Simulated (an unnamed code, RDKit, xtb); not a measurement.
**Isomers of C2H11NSeSi2, a sample narrowed down**

A sample of isomers of C2H11NSeSi2 is drawn. Aim: find which of them has the lowest free energy at 298.15 K, then its properties. The sample is small against all isomers, and the most stable one of this formula need not be in it.

The funnel: GFN2-xTB relaxations, single points with a density functional, relaxations at PBE-D3(BJ)/def2-SVP, harmonic vibrations (at GFN2-xTB), and a last energy at a higher level. All values are calculated.

## Step 1: Possible bonding patterns

Isomers were taken from a list of plausible structures; this is a sample, not all of them. That gives 7 candidates.

| label | SMILES | spin |
| --- | --- | --- |
| c079 | CC[Si@H](N)[Se][SiH3] | singlet |
| c140 | C[Se][SiH2]CN[SiH3] | singlet |
| c168 | CC[Si@H]([SeH])[SiH2]N | singlet |
| c194 | CN(C)[SiH2][Se][SiH3] | singlet |
| c513 | C[Se][SiH2]N(C)[SiH3] | singlet |
| c566 | NCC[SiH2][Se][SiH3] | singlet |
| c917 | C[Se]C[Si@H](N)[SiH3] | singlet |

Candidates are built by distance geometry, with a force field where one applies, in up to four conformers (letters a to d).

## Step 2: Cheap relaxation of all starts

All 28 starts are relaxed the same way. One of them, c079b (taken from a list of plausible isomers, embedded by distance geometry and UFF), in full:

File start.xyz:

```xyz
17
c079b
C     -0.656910    -2.915913    -1.232693
C      0.209204    -1.768543    -0.656040
N     -2.051775     0.139414    -0.923298
Se     0.436053     1.143435     1.074857
Si    -0.872695    -0.551703     0.244119
Si     1.229595    -0.201117     2.699249
H     -1.188441    -3.431000    -0.362355
H      0.061229    -3.696516    -1.729769
H     -1.344517    -2.564418    -1.930099
H      0.706709    -1.314628    -1.539175
H      0.961275    -2.201394     0.022239
H     -1.583584    -1.160981     1.319259
H     -1.558169     0.626050    -1.688061
H     -2.567121     0.878897    -0.401140
H      2.008048    -1.290232     2.168021
H      0.080313    -0.716576     3.470434
H      2.090597     0.628379     3.645003
```

The run is started by

```sh
$ xtb start.xyz --gfn 2 --opt
```

What it wrote, cut to the lines that bear on the results:

```text
* xtb version 6.7.1
[...]
          :  # basis functions                  53          :
[...]
          :  # electrons                        38          :
[...]
          :  Hamiltonian                  GFN2-xTB          :
[...]
          :  net charge                          0          :
          :  unpaired electrons                  0          :
[...]
   *** convergence criteria satisfied after 15 iterations ***
[...]
   *** GEOMETRY OPTIMIZATION CONVERGED AFTER 23 ITERATIONS ***
[...]
   *** convergence criteria satisfied after 3 iterations ***
[...]
         ::                     SUMMARY                     ::
         :::::::::::::::::::::::::::::::::::::::::::::::::::::
         :: total energy             -19.514843256143 Eh    ::
         :: gradient norm              0.000958028283 Eh/a0 ::
         :: HOMO-LUMO gap              4.367098637193 eV    ::
         ::.................................................::
         :: SCC energy               -19.728677281250 Eh    ::
         :: -> isotropic ES            0.050429066806 Eh    ::
         :: -> anisotropic ES          0.003915660128 Eh    ::
         :: -> anisotropic XC          0.006698976276 Eh    ::
         :: -> dispersion             -0.013247715537 Eh    ::
         :: repulsion energy           0.213834025107 Eh    ::
         :: add. restraining           0.000000000000 Eh    ::
         :: total charge               0.000000000000 e     ::
         :::::::::::::::::::::::::::::::::::::::::::::::::::::
[...]
        19        2.0000           -0.3656835              -9.9508 (HOMO)
        20                         -0.2051956              -5.5837 (LUMO)
[...]
     #   Z          covCN         q      C6AA      α(0)
     1   6          3.768    -0.105    22.534     6.765
     2   6          3.699    -0.144    23.459     6.927
     3   7          2.541    -0.391    30.151     8.155
     4  34          1.738    -0.598   256.666    27.919
     5  14          3.498     0.545    99.511    19.307
     6  14          3.635     0.496    97.753    18.964
     7   1          0.925     0.025     2.656     2.549
     8   1          0.925     0.036     2.504     2.474
     9   1          0.925     0.030     2.587     2.515
    10   1          0.924     0.036     2.503     2.474
    11   1          0.924     0.022     2.700     2.569
    12   1          0.919    -0.059     4.320     3.251
    13   1          0.861     0.176     1.236     1.742
    14   1          0.861     0.173     1.257     1.757
[...]
     #   Z sym  total        # sym  WBO       # sym  WBO       # sym  WBO
 ---------------------------------------------------------------------------
     1   6      3.996 --     2      1.037     7      0.994     9      0.993
                             8      0.984
     2   6      3.988 --     1      1.037    11      0.983    10      0.977
                             5      0.859
     3   7      3.216 --     5      1.186    14      0.956    13      0.952
     4  34      2.054 --     6      0.977     5      0.798
     5  14      3.754 --     3      1.186     2      0.859    12      0.857
                             4      0.798
     6  14      3.668 --     4      0.977    17      0.887    15      0.885
                            16      0.884
     7   1      0.999 --     1      0.994
     8   1      0.997 --     1      0.984
     9   1      0.999 --     1      0.993
[...]
molecular dipole:
                 x           y           z       tot (Debye)
 q only:       -0.458      -0.947      -0.156
   full:       -0.192      -1.059      -0.210       2.788
molecular quadrupole (traceless):
[...]
          | TOTAL ENERGY              -19.514843256143 Eh   |
          | GRADIENT NORM               0.000958028283 Eh/α |
          | HOMO-LUMO GAP               4.367098637193 eV   |
           -------------------------------------------------
[...]
```

## Step 3: What the search left

28 of the 28 relaxations converged. 28 distinct structures remain, the lowest 22 here:

| label | start | SMILES after | spin | energy (kcal/mol) |
| --- | --- | --- | --- | --- |
| c194a | drawn | CN(C)[SiH2][Se][SiH3] | singlet | 0.0 |
| c194b | drawn | CN(C)[SiH2][Se][SiH3] | singlet | 0.3 |
| c194c | drawn | CN(C)[SiH2][Se][SiH3] | singlet | 0.8 |
| c194d | drawn | CN(C)[SiH2][Se][SiH3] | singlet | 1.6 |
| c513b | drawn | C[Se][SiH2]N(C)[SiH3] | singlet | 8.5 |
| c079b | drawn | CC[Si@H](N)[Se][SiH3] | singlet | 8.7 |
| c513c | drawn | C[Se][SiH2]N(C)[SiH3] | singlet | 8.8 |
| c079d | drawn | CC[Si@H](N)[Se][SiH3] | singlet | 9.0 |
| c079c | drawn | CC[Si@H](N)[Se][SiH3] | singlet | 9.0 |
| c079a | drawn | CC[Si@H](N)[Se][SiH3] | singlet | 9.1 |
| c513a | drawn | C[Se][SiH2]N(C)[SiH3] | singlet | 9.1 |
| c513d | drawn | C[Se][SiH2]N(C)[SiH3] | singlet | 10.0 |
| c566b | drawn | NCC[SiH2][Se][SiH3] | singlet | 26.4 |
| c566c | drawn | NCC[SiH2][Se][SiH3] | singlet | 27.1 |
| c566d | drawn | NCC[SiH2][Se][SiH3] | singlet | 27.4 |
| c566a | drawn | NCC[SiH2][Se][SiH3] | singlet | 27.6 |
| c140a | drawn | C[Se][SiH2]CN[SiH3] | singlet | 30.9 |
| c140d | drawn | C[Se][SiH2]CN[SiH3] | singlet | 31.1 |
| c140b | drawn | C[Se][SiH2]CN[SiH3] | singlet | 31.1 |
| c140c | drawn | C[Se][SiH2]CN[SiH3] | singlet | 32.1 |
| c168c | drawn | CC[Si@H]([SeH])[SiH2]N | singlet | 35.9 |
| c168d | drawn | CC[Si@H]([SeH])[SiH2]N | singlet | 36.0 |

## Step 4: Single points on the low minima

A choice of the minima (the low ones first, few conformers of a pattern, up to a cap) and the lowest that fell apart get a single point at r2SCAN-D4/def2-SVP on the tight-binding geometry, and one at HF/STO-3G for comparison. The lowest singlets are also tried as triplets at the same geometry (label ending in t). Within 30 kcal/mol but not screened, among others: c194c, c194d, c079c, c079a, c513a, c513d, c566d, c566a. The first, c194a:

File input.yaml:

```yaml
crystal:
  periodic: [false, false, false]
  atoms:
    - {symbol: C, position_ang: [-1.590869, -0.066433, 0.176283]}
    - {symbol: C, position_ang: [-0.098898, -0.641276, 1.962683]}
    - {symbol: "N", position_ang: [-0.243114, -0.423559, 0.543015]}
    - {symbol: Se, position_ang: [2.930260, -1.151500, 0.161930]}
    - {symbol: Si, position_ang: [0.781521, -1.139174, -0.629636]}
    - {symbol: Si, position_ang: [3.378679, 1.078254, 0.261106]}
    - {symbol: H, position_ang: [-2.294569, -0.880888, 0.380772]}
    - {symbol: H, position_ang: [-1.633311, 0.166647, -0.883741]}
    - {symbol: H, position_ang: [-1.907381, 0.810687, 0.745778]}
    - {symbol: H, position_ang: [-0.352379, 0.274453, 2.504058]}
    - {symbol: H, position_ang: [-0.755720, -1.443162, 2.317605]}
    - {symbol: H, position_ang: [0.929965, -0.910490, 2.192829]}
    - {symbol: H, position_ang: [0.717348, -0.265351, -1.799363]}
    - {symbol: H, position_ang: [0.555546, -2.543886, -0.983422]}
    - {symbol: H, position_ang: [4.776829, 1.142658, 0.660232]}
    - {symbol: H, position_ang: [2.500396, 1.693908, 1.251572]}
    - {symbol: H, position_ang: [3.149971, 1.653356, -1.060681]}
basis:
  gaussian:
    orbitals: def2-SVP
magnetization:
  spin_polarized: false
  initial_magnetization: 0
hamiltonian:
  xc: r2scan
  dispersion: d4
scf:
  lower_state_search: off
```

The run is started by

```sh
$ dft run input.yaml --threads 4 --pin off --max-ram 7830MiB --events-out events.jsonl --progress --plain --runs-dir runs
```

What it wrote, cut to the lines that bear on the results:

```text
Warning: RAYON_NUM_THREADS=4 ignored (pool sized by the plan → 4); use --threads N
Functional definition: r2SCAN
  name "r2SCAN"
[...]
1864 factors; their error is unknown
[...]
mean field -84830.18689761 eV, -3117.4518685211 hartree, gradient 2.0e-6 eV, S^2 0.000000; 0 other end points of the search recorded, 0 dependent functions left out
reference -84830.18691040 eV, -3117.4518689913 hartree; 46, 46 occupied and 119, 119 virtual orbitals, 1864 factors
Total energy: -84830.31521087 eV, -3117.4565839468 hartree
Checks for a lower state left out: stability, starts, cluster_reference, orbital_swaps, neighbouring_geometries, increment
```

Wall time 2.8 s (4 threads of Arm Neoverse V2, shared host); peak memory 0.26 GiB.

Relative energies in kcal/mol, each column from its lowest structure that stays in one piece:

| label | SMILES | spin | GFN2-xTB | HF/STO-3G | r2SCAN-D4/def2-SVP |
| --- | --- | --- | --- | --- | --- |
| c079d | CC[Si@H](N)[Se][SiH3] | singlet | 9.0 | 0.0 | 0.0 |
| c079b | CC[Si@H](N)[Se][SiH3] | singlet | 8.7 | 0.1 | 0.4 |
| c194a | CN(C)[SiH2][Se][SiH3] | singlet | 0.0 | 14.6 | 21.8 |
| c513b | C[Se][SiH2]N(C)[SiH3] | singlet | 8.5 | 21.3 | 24.5 |
| c194b | CN(C)[SiH2][Se][SiH3] | singlet | 0.3 | 16.4 | 24.5 |
| c513c | C[Se][SiH2]N(C)[SiH3] | singlet | 8.8 | 21.9 | 25.1 |
| c566c | NCC[SiH2][Se][SiH3] | singlet | 27.1 | 22.5 | 28.0 |
| c566b | NCC[SiH2][Se][SiH3] | singlet | 26.4 | 20.3 | 28.5 |
| c079dt | CC[Si@H](N)[Se][SiH3] | triplet | – | – | 118.3 |
| c194at | CN(C)[SiH2][Se][SiH3] | triplet | – | – | 141.4 |

Measured from c079d, GFN2-xTB misplaces c194b by 33 kcal/mol against r2SCAN-D4/def2-SVP, so minima dropped on its energies alone could hide the lowest isomer.

## Step 5: Relaxing the best candidates

3 candidates are relaxed at PBE-D3(BJ)/def2-SVP (chosen among the lowest in one piece, one conformer a pattern). The first, c079d:

File input.yaml:

```yaml
crystal:
  periodic: [false, false, false]
  atoms:
    - {symbol: C, position_ang: [-1.748029, 1.757195, 1.240027]}
    - {symbol: C, position_ang: [-0.656590, 0.825887, 1.746671]}
    - {symbol: N, position_ang: [0.557433, 0.515476, -0.905367]}
    - {symbol: Se, position_ang: [2.606055, -0.364968, 1.663902]}
    - {symbol: Si, position_ang: [0.929455, 0.961672, 0.713579]}
    - {symbol: Si, position_ang: [1.478695, -2.208717, 2.359193]}
    - {symbol: H, position_ang: [-1.418401, 2.791401, 1.289270]}
    - {symbol: H, position_ang: [-1.993133, 1.532798, 0.205501]}
    - {symbol: H, position_ang: [-2.651950, 1.657151, 1.838581]}
    - {symbol: H, position_ang: [-1.023226, -0.202862, 1.736951]}
    - {symbol: H, position_ang: [-0.432007, 1.065275, 2.786614]}
    - {symbol: H, position_ang: [1.548630, 2.281103, 0.674948]}
    - {symbol: H, position_ang: [1.311391, 0.448068, -1.570924]}
    - {symbol: H, position_ang: [-0.118318, -0.212318, -1.078271]}
    - {symbol: H, position_ang: [2.511042, -3.183783, 2.672062]}
    - {symbol: H, position_ang: [0.668532, -1.867908, 3.524433]}
    - {symbol: H, position_ang: [0.616741, -2.666349, 1.270858]}
basis:
  gaussian: {orbitals: def2-SVP}
relax: {f_tol: 0.006}
hamiltonian: {xc: pbe, dispersion: d3bj}
scf: {lower_state_search: off}
```

The run is started by

```sh
$ dft run input.yaml --threads 4 --pin off --max-ram 7830MiB --events-out events.jsonl --progress --plain --runs-dir runs
```

What it wrote, cut to the lines that bear on the results:

```text
Warning: RAYON_NUM_THREADS=4 ignored (pool sized by the plan → 4); use --threads N
[...]
Functional definition: PBE
  name "PBE"
[...]
1864 factors; their error is unknown
[...]
mean field -84811.52683232 eV, -3116.7661237701 hartree, gradient 6.5e-6 eV, S^2 0.000000; 0 other end points of the search recorded, 0 dependent functions left out
[...]
reference -84811.52687655 eV, -3116.7661253957 hartree; 46, 46 occupied and 119, 119 virtual orbitals, 1864 factors
relax step   1: F+E_penalty+E_count = -84812.01141377 eV  Δ(F+E_penalty+E_count) = +0.000e0 eV  max|allowed force component| = 1.200e0 eV/Å  Δτ_max = 0.0000 Å  (21 SCF iters, accepted)
[...]
relax step   4: F+E_penalty+E_count = -84812.23504628 eV  Δ(F+E_penalty+E_count) = -5.630e-3 eV  max|allowed force component| = 7.534e-2 eV/Å  Δτ_max = 0.0328 Å  (21 SCF iters, accepted)
[...]
Atom 8 at    -2.695284     1.754834     1.843238 Å, force     0.000961     0.000231    -0.000175 eV/Å
Atom 9 at    -0.971901    -0.102102     1.973428 Å, force     0.000257     0.000080     0.000360 eV/Å
Atom 10 at    -0.367969     1.311195     2.847587 Å, force    -0.000456    -0.000777    -0.003187 eV/Å
Atom 11 at     1.531968     2.293972     0.592841 Å, force     0.000518     0.001822     0.000266 eV/Å
Atom 12 at     1.262871     0.311149    -1.498277 Å, force    -0.001112     0.001268     0.001578 eV/Å
Atom 13 at     0.036048    -0.593849    -0.813786 Å, force     0.000415     0.000441    -0.001031 eV/Å
Atom 14 at     2.499240    -3.242914     2.380402 Å, force    -0.001365    -0.002030     0.000283 eV/Å
Atom 15 at     0.538197    -2.147477     3.347841 Å, force     0.000238     0.002628     0.000049 eV/Å
Atom 16 at     0.695774    -2.429104     0.934226 Å, force    -0.001207     0.000907    -0.000857 eV/Å
Dipole moment:    -0.293044    -0.107617    -0.237978 e Å
Checks for a lower state left out: stability, starts, cluster_reference, orbital_swaps, neighbouring_geometries, increment
```

It took 26 s on 4 threads of Arm Neoverse V2, shared host; peak memory 0.25 GiB.

Energy change by step (eV): 0.0000, -0.1466, -0.2180, -0.2236, -0.2275, -0.2328, -0.2357, -0.2376, -0.2403, -0.2418, -0.2398, -0.2429, -0.2430, -0.2432, -0.2432.

After the run. Bond lengths: C1–C2 1.535 Å, C2–Si5 1.890 Å, N3–Si5 1.744 Å, Se4–Si5 2.342 Å, Se4–Si6 2.291 Å, C1–H7 1.110 Å, C1–H8 1.109 Å, C1–H9 1.110 Å, C2–H10 1.114 Å, C2–H11 1.111 Å, Si5–H12 1.502 Å, N3–H13 1.025 Å, N3–H14 1.025 Å, Si6–H15 1.502 Å, Si6–H16 1.506 Å, Si6–H17 1.509 Å. Some angles: C1–C2–Si5 113.8°, C2–Si5–N3 107.9°, C2–Si5–Se4 109.8°, N3–Si5–Se4 116.8°, Si5–Se4–Si6 95.2°, C1–C2–H10 110.7°, C1–C2–H11 111.6°, Si5–C2–H10 107.7°, Si5–C2–H11 107.3°, C2–C1–H7 111.3°.

## Step 6: After refinement

| label | spin | r2SCAN-D4/def2-SVP (kcal/mol) | PBE-D3(BJ)/def2-SVP, relaxed (kcal/mol) | time |
| --- | --- | --- | --- | --- |
| c079d | singlet | 0.0 | 0.0 | 26 s |
| c194a | singlet | 21.8 | 18.8 | 40 s |
| c513b | singlet | 24.5 | 23.4 | 53 s |

c079d: Bond lengths: C1–C2 1.535 Å, C2–Si5 1.890 Å, N3–Si5 1.744 Å, Se4–Si5 2.342 Å, Se4–Si6 2.291 Å, C1–H7 1.110 Å, C1–H8 1.109 Å, C1–H9 1.110 Å, C2–H10 1.114 Å, C2–H11 1.111 Å, Si5–H12 1.502 Å, N3–H13 1.025 Å, N3–H14 1.025 Å, Si6–H15 1.502 Å, Si6–H16 1.506 Å, Si6–H17 1.509 Å. Some angles: C1–C2–Si5 113.8°, C2–Si5–N3 107.9°, C2–Si5–Se4 109.8°, N3–Si5–Se4 116.8°, Si5–Se4–Si6 95.2°, C1–C2–H10 110.7°, C1–C2–H11 111.6°, Si5–C2–H10 107.7°, Si5–C2–H11 107.3°, C2–C1–H7 111.3°.

c194a: Bond lengths: C1–N3 1.451 Å, C2–N3 1.452 Å, N3–Si5 1.745 Å, Se4–Si5 2.312 Å, Se4–Si6 2.304 Å, C1–H7 1.117 Å, C1–H8 1.108 Å, C1–H9 1.115 Å, C2–H10 1.114 Å, C2–H11 1.116 Å, C2–H12 1.109 Å, Si5–H13 1.502 Å, Si5–H14 1.508 Å, Si6–H15 1.504 Å, Si6–H16 1.503 Å, Si6–H17 1.505 Å. Some angles: C1–N3–C2 114.8°, C1–N3–Si5 123.5°, C2–N3–Si5 120.9°, N3–Si5–Se4 109.9°, Si5–Se4–Si6 90.2°, N3–C1–H7 112.4°, N3–C1–H8 110.6°, N3–C1–H9 110.9°, N3–C2–H10 110.9°, N3–C2–H11 112.4°.

c513b: Bond lengths: C2–N3 1.466 Å, C1–Se4 1.978 Å, N3–Si5 1.756 Å, Se4–Si5 2.298 Å, N3–Si6 1.765 Å, C1–H7 1.106 Å, C1–H8 1.105 Å, C1–H9 1.106 Å, Si5–H10 1.506 Å, Si5–H11 1.504 Å, C2–H12 1.109 Å, C2–H13 1.115 Å, C2–H14 1.113 Å, Si6–H15 1.507 Å, Si6–H16 1.501 Å, Si6–H17 1.509 Å. Some angles: C2–N3–Si5 121.5°, C2–N3–Si6 117.5°, Si5–N3–Si6 120.2°, C1–Se4–Si5 95.4°, N3–Si5–Se4 112.6°, N3–C2–H12 110.7°, N3–C2–H13 112.7°, N3–C2–H14 111.4°, Se4–C1–H7 109.8°, Se4–C1–H8 106.9°.

## Step 7: Vibrations and thermal terms

The lowest few in one piece go on as finalists. In this search the thermal terms come from GFN2-xTB at its own nearest minimum. The first, c079d:

File start.xyz:

```xyz
17
c079d
C     -1.775320     1.795206     1.224174
C     -0.645082     0.953102     1.832862
N      0.530632     0.303441    -0.781657
Se     2.636334    -0.172134     1.966017
Si     0.934009     0.930629     0.795110
Si     1.492885    -2.144875     2.183479
H     -1.481750     2.861701     1.136324
H     -2.034334     1.446347     0.204219
H     -2.695284     1.754834     1.843238
H     -0.971901    -0.102102     1.973428
H     -0.367969     1.311195     2.847587
H      1.531968     2.293972     0.592841
H      1.262871     0.311149    -1.498277
H      0.036048    -0.593849    -0.813786
H      2.499240    -3.242914     2.380402
H      0.538197    -2.147477     3.347841
H      0.695774    -2.429104     0.934226
```

The run is started by

```sh
$ xtb start.xyz --gfn 2 --ohess tight
```

What it wrote, cut to the lines that bear on the results:

```text
* xtb version 6.7.1
[...]
          :  # basis functions                  53          :
[...]
          :  # electrons                        38          :
[...]
          :  Hamiltonian                  GFN2-xTB          :
[...]
          :  net charge                          0          :
          :  unpaired electrons                  0          :
[...]
   *** convergence criteria satisfied after 15 iterations ***
[...]
   *** GEOMETRY OPTIMIZATION CONVERGED AFTER 29 ITERATIONS ***
[...]
   *** convergence criteria satisfied after 3 iterations ***
[...]
         ::                     SUMMARY                     ::
         :::::::::::::::::::::::::::::::::::::::::::::::::::::
         :: total energy             -19.514415094855 Eh    ::
         :: gradient norm              0.000213784734 Eh/a0 ::
         :: HOMO-LUMO gap              4.415738170827 eV    ::
         ::.................................................::
         :: SCC energy               -19.727955089570 Eh    ::
         :: -> isotropic ES            0.051028816709 Eh    ::
         :: -> anisotropic ES          0.004216240704 Eh    ::
         :: -> anisotropic XC          0.006546686657 Eh    ::
         :: -> dispersion             -0.013544816881 Eh    ::
         :: repulsion energy           0.213539994715 Eh    ::
         :: add. restraining           0.000000000000 Eh    ::
         :: total charge               0.000000000000 e     ::
         :::::::::::::::::::::::::::::::::::::::::::::::::::::
[...]
        19        2.0000           -0.3658840              -9.9562 (HOMO)
        20                         -0.2036089              -5.5405 (LUMO)
[...]
molecular dipole:
                 x           y           z       tot (Debye)
 q only:       -1.247      -0.182      -0.633
   full:       -1.435      -0.407      -0.474       3.978
molecular quadrupole (traceless):
[...]
          | TOTAL ENERGY              -19.514415094907 Eh   |
          | TOTAL ENTHALPY            -19.377254156593 Eh   |
          | TOTAL FREE ENERGY         -19.428886519502 Eh   |
          | GRADIENT NORM               0.000213798772 Eh/α |
[...]
```

## Step 8: Thermal terms of the finalists

As xtb prints them, at 298.15 K, with its own treatment of low modes:

| label | SMILES | spin | lowest mode (cm⁻¹) | zero-point (kcal/mol) | G − E (kcal/mol) |
| --- | --- | --- | --- | --- | --- |
| c079d | CC[Si@H](N)[Se][SiH3] | singlet | 20 | 77.9 | 53.7 |
| c194a | CN(C)[SiH2][Se][SiH3] | singlet | 37 | 76.9 | 53.2 |
| c513b | C[Se][SiH2]N(C)[SiH3] | singlet | 38 | 75.8 | 51.9 |

(Part 1 of 2 ends here.)
